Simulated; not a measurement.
# H4N2Si2: relaxing the atoms, batch in weak fields and harmonic vibrations, part 2 of 2

Aim: for H4N2Si2, 6 runs in a chain (relaxing the atoms, batch in weak fields and harmonic vibrations).

DFT wB97X-V, Gaussian basis cc-pV(T+d)Z, and further levels as typed in the inputs.

## Step 8: Harmonic vibrations

It takes the final geometry of step 7.

The input, input.yaml:

```yaml
crystal:
  periodic: [false, false, false]
  atoms:
    - { symbol: Si, position_ang: [1.32955511, -0.00241997, 0.14555949] }
    - { symbol: Si, position_ang: [-1.32498907, 0.00721784, 0.14160435] }
    - { symbol: "N", position_ang: [0.0065923, 0.93647756, -0.47383813] }
    - { symbol: "N", position_ang: [-0.00016058, -0.92721066, -0.48056379] }
    - { symbol: H, position_ang: [1.60547547, -0.0086602, 1.59499727] }
    - { symbol: H, position_ang: [2.57665521, -0.00414714, -0.62971802] }
    - { symbol: H, position_ang: [-1.60526238, 0.00300143, 1.59021391] }
    - { symbol: H, position_ang: [-2.56975306, 0.01456514, -0.63738507] }
basis:
  gaussian: { orbitals: "cc-pV(T+d)Z.json" }
hamiltonian:
  xc: { name: B2PLYP }
phonons: {}
```

Launch:

```sh
$ dft run input.yaml --threads 4 --pin off --max-ram 8192MiB --backend cpu --events-out ev --progress --plain --runs-dir out
```

Output, shortened:

```text
Warning: RAYON_NUM_THREADS=4 ignored (pool sized by the plan → 4); use --threads N
[...]
Functional definition: B2PLYP
[...]
1350 factors; integrals over basis functions are off by at most 3.4e-4 eV
[...]
mean field -18785.91221776 eV, -690.3695404541 hartree, gradient 5.9e-6 eV, S^2 0.000000; 0 other end points of the search recorded, 0 dependent functions left out
12 core orbitals not correlated: weight in the atoms' cores, before any rotation towards them, 1.000 or more for the frozen orbitals, at most 0.000 for the correlated occupied ones
reference -18785.91238436 eV, -690.3695465765 hartree; 11, 11 occupied and 171, 171 virtual orbitals, 1350 factors
second order -22.24144104 eV of doubles, -0.00000000 eV of singles
[...]
1350 factors; integrals over basis functions are off by at most 3.4e-4 eV
[...]
1350 factors; integrals over basis functions are off by at most 3.4e-4 eV
mean field -18785.91213613 eV, -690.3695374543 hartree, gradient 2.5e-6 eV, S^2 0.000000; 0 other end points of the search recorded, 0 dependent functions left out
12 core orbitals not correlated: weight in the atoms' cores, before any rotation towards them, 1.000 or more for the frozen orbitals, at most 0.000 for the correlated occupied ones
reference -18785.91230273 eV, -690.3695435768 hartree; 11, 11 occupied and 171, 171 virtual orbitals, 1350 factors
second order -22.24140840 eV of doubles, -0.00000000 eV of singles
[...]
1350 factors; integrals over basis functions are off by at most 3.4e-4 eV
mean field -18785.90991411 eV, -690.3694557965 hartree, gradient 2.5e-6 eV, S^2 0.000000; 0 other end points of the search recorded, 0 dependent functions left out
12 core orbitals not correlated: weight in the atoms' cores, before any rotation towards them, 1.000 or more for the frozen orbitals, at most 0.000 for the correlated occupied ones
reference -18785.91008071 eV, -690.3694619189 hartree; 11, 11 occupied and 171, 171 virtual orbitals, 1350 factors
```

## Step 9: The output, continued: b2plyp-vib

Output, continued, shortened:

```text
second order -22.24976411 eV of doubles, -0.00000000 eV of singles
[...]
1350 factors; integrals over basis functions are off by at most 3.4e-4 eV
[...]
mean field -18785.91440914 eV, -690.3696209857 hartree, gradient 2.5e-6 eV, S^2 0.000000; 0 other end points of the search recorded, 0 dependent functions left out
12 core orbitals not correlated: weight in the atoms' cores, before any rotation towards them, 1.000 or more for the frozen orbitals, at most 0.000 for the correlated occupied ones
reference -18785.91457574 eV, -690.3696271082 hartree; 11, 11 occupied and 171, 171 virtual orbitals, 1350 factors
second order -22.23311791 eV of doubles, -0.00000000 eV of singles
[...]
1350 factors; integrals over basis functions are off by at most 3.4e-4 eV
[...]
12 core orbitals not correlated: weight in the atoms' cores, before any rotation towards them, 1.000 or more for the frozen orbitals, at most 0.000 for the correlated occupied ones
reference -18785.91244115 eV, -690.3695486636 hartree; 11, 11 occupied and 171, 171 virtual orbitals, 1350 factors
second order -22.24106799 eV of doubles, -0.00000000 eV of singles
[...]
1350 factors; integrals over basis functions are off by at most 3.4e-4 eV
mean field -18785.91221247 eV, -690.3695402597 hartree, gradient 2.6e-6 eV, S^2 0.000000; 0 other end points of the search recorded, 0 dependent functions left out
12 core orbitals not correlated: weight in the atoms' cores, before any rotation towards them, 1.000 or more for the frozen orbitals, at most 0.000 for the correlated occupied ones
reference -18785.91237907 eV, -690.3695463821 hartree; 11, 11 occupied and 171, 171 virtual orbitals, 1350 factors
second order -22.24144271 eV of doubles, -0.00000000 eV of singles
```

## Step 10: More of the same log: b2plyp-vib

The log, continued, shortened:

```text
[...]
1350 factors; integrals over basis functions are off by at most 3.4e-4 eV
mean field -18785.91221250 eV, -690.3695402609 hartree, gradient 2.6e-6 eV, S^2 0.000000; 0 other end points of the search recorded, 0 dependent functions left out
12 core orbitals not correlated: weight in the atoms' cores, before any rotation towards them, 1.000 or more for the frozen orbitals, at most 0.000 for the correlated occupied ones
reference -18785.91237910 eV, -690.3695463833 hartree; 11, 11 occupied and 171, 171 virtual orbitals, 1350 factors
second order -22.24144233 eV of doubles, -0.00000000 eV of singles
[...]
1350 factors; integrals over basis functions are off by at most 3.4e-4 eV
mean field -18785.91231186 eV, -690.3695439123 hartree, gradient 2.5e-6 eV, S^2 0.000000; 0 other end points of the search recorded, 0 dependent functions left out
[...]
Atom 0 at     1.329555    -0.002420     0.145559 Å, force     0.000206    -0.000030    -0.000493 eV/Å
Atom 1 at    -1.324989     0.007218     0.141604 Å, force    -0.000204    -0.000017    -0.000481 eV/Å
Atom 2 at     0.006592     0.936478    -0.473838 Å, force     0.000085    -0.000140    -0.000032 eV/Å
Atom 3 at    -0.000161    -0.927211    -0.480564 Å, force    -0.000072     0.000200    -0.000029 eV/Å
Atom 4 at     1.605475    -0.008660     1.594997 Å, force    -0.000072     0.000017     0.000370 eV/Å
Atom 5 at     2.576655    -0.004147    -0.629718 Å, force    -0.000356     0.000014     0.000148 eV/Å
Atom 6 at    -1.605262     0.003001     1.590214 Å, force     0.000063    -0.000007     0.000371 eV/Å
Atom 7 at    -2.569753     0.014565    -0.637385 Å, force     0.000349    -0.000037     0.000147 eV/Å
Dipole moment:    -0.000571    -0.001365     0.379330 e Å
Vibrations: 205.08 446.43 510.18 538.69 659.60 670.73 700.79 712.15 838.64 838.80 846.25 949.36 1012.16 1036.21 2251.13 2261.10 2299.68 2302.74 cm⁻¹, zero-point energy 1.182793 eV
```

It took 12 min on 4 threads of Arm Neoverse N1, shared host; peak memory 0.68 GiB.

Harmonic frequencies from the force constants, with rigid motions projected out (i: imaginary):

| mode | cm⁻¹ | IR (km/mol) |
| --- | --- | --- |
| 1 | 205 | 5.0 |
| 2 | 447 | 4.8 |
| 3 | 510 | 0.0 |
| 4 | 539 | 3.6 |
| 5 | 660 | 1.5 |
| 6 | 671 | 17.9 |
| 7 | 701 | 85.8 |
| 8 | 713 | 0.0 |
| 9 | 839 | 0.0 |
| 10 | 839 | 12.4 |
| 11 | 847 | 132.1 |
| 12 | 950 | 174.1 |
| 13 | 1012 | 310.3 |
| 14 | 1036 | 25.6 |
| 15 | 2251 | 40.1 |
| 16 | 2261 | 179.9 |
| 17 | 2300 | 165.4 |
| 18 | 2303 | 49.4 |

## Step 11: Summary of results

The summary covers parts 1 to 2.

```
step                                level  energy above the lowest (eV)  charge  2S+1 typed  ⟨S²⟩  dipole (D)     time
   2  wB97X-V, Gaussian basis cc-pV(T+d)Z                         0.000       0           1  0.00        1.99     83 s
   4  wB97X-V, Gaussian basis cc-pV(T+d)Z                         0.000       0           1  0.00        1.99    5 min
   6   B2PLYP, Gaussian basis cc-pV(T+d)Z                         0.000       0           1  0.00        1.82  2.2 min
   8   B2PLYP, Gaussian basis cc-pV(T+d)Z                         0.000       0           1  0.00        1.82   12 min
```

Energies compare only among runs of one formula, size, charge, level and basis; each such set counts from its lowest member.

```
                     quantity             value
 mean polarisability (step 3)           8.47 Å³
harmonic frequencies (step 4)  212 to 2301 cm⁻¹
   zero-point energy (step 4)          1.194 eV
 mean polarisability (step 7)           8.57 Å³
harmonic frequencies (step 8)  205 to 2303 cm⁻¹
   zero-point energy (step 8)          1.183 eV
```

**Reading.** In step 4 all modes are real: a minimum. In step 8 all modes are real: a minimum.
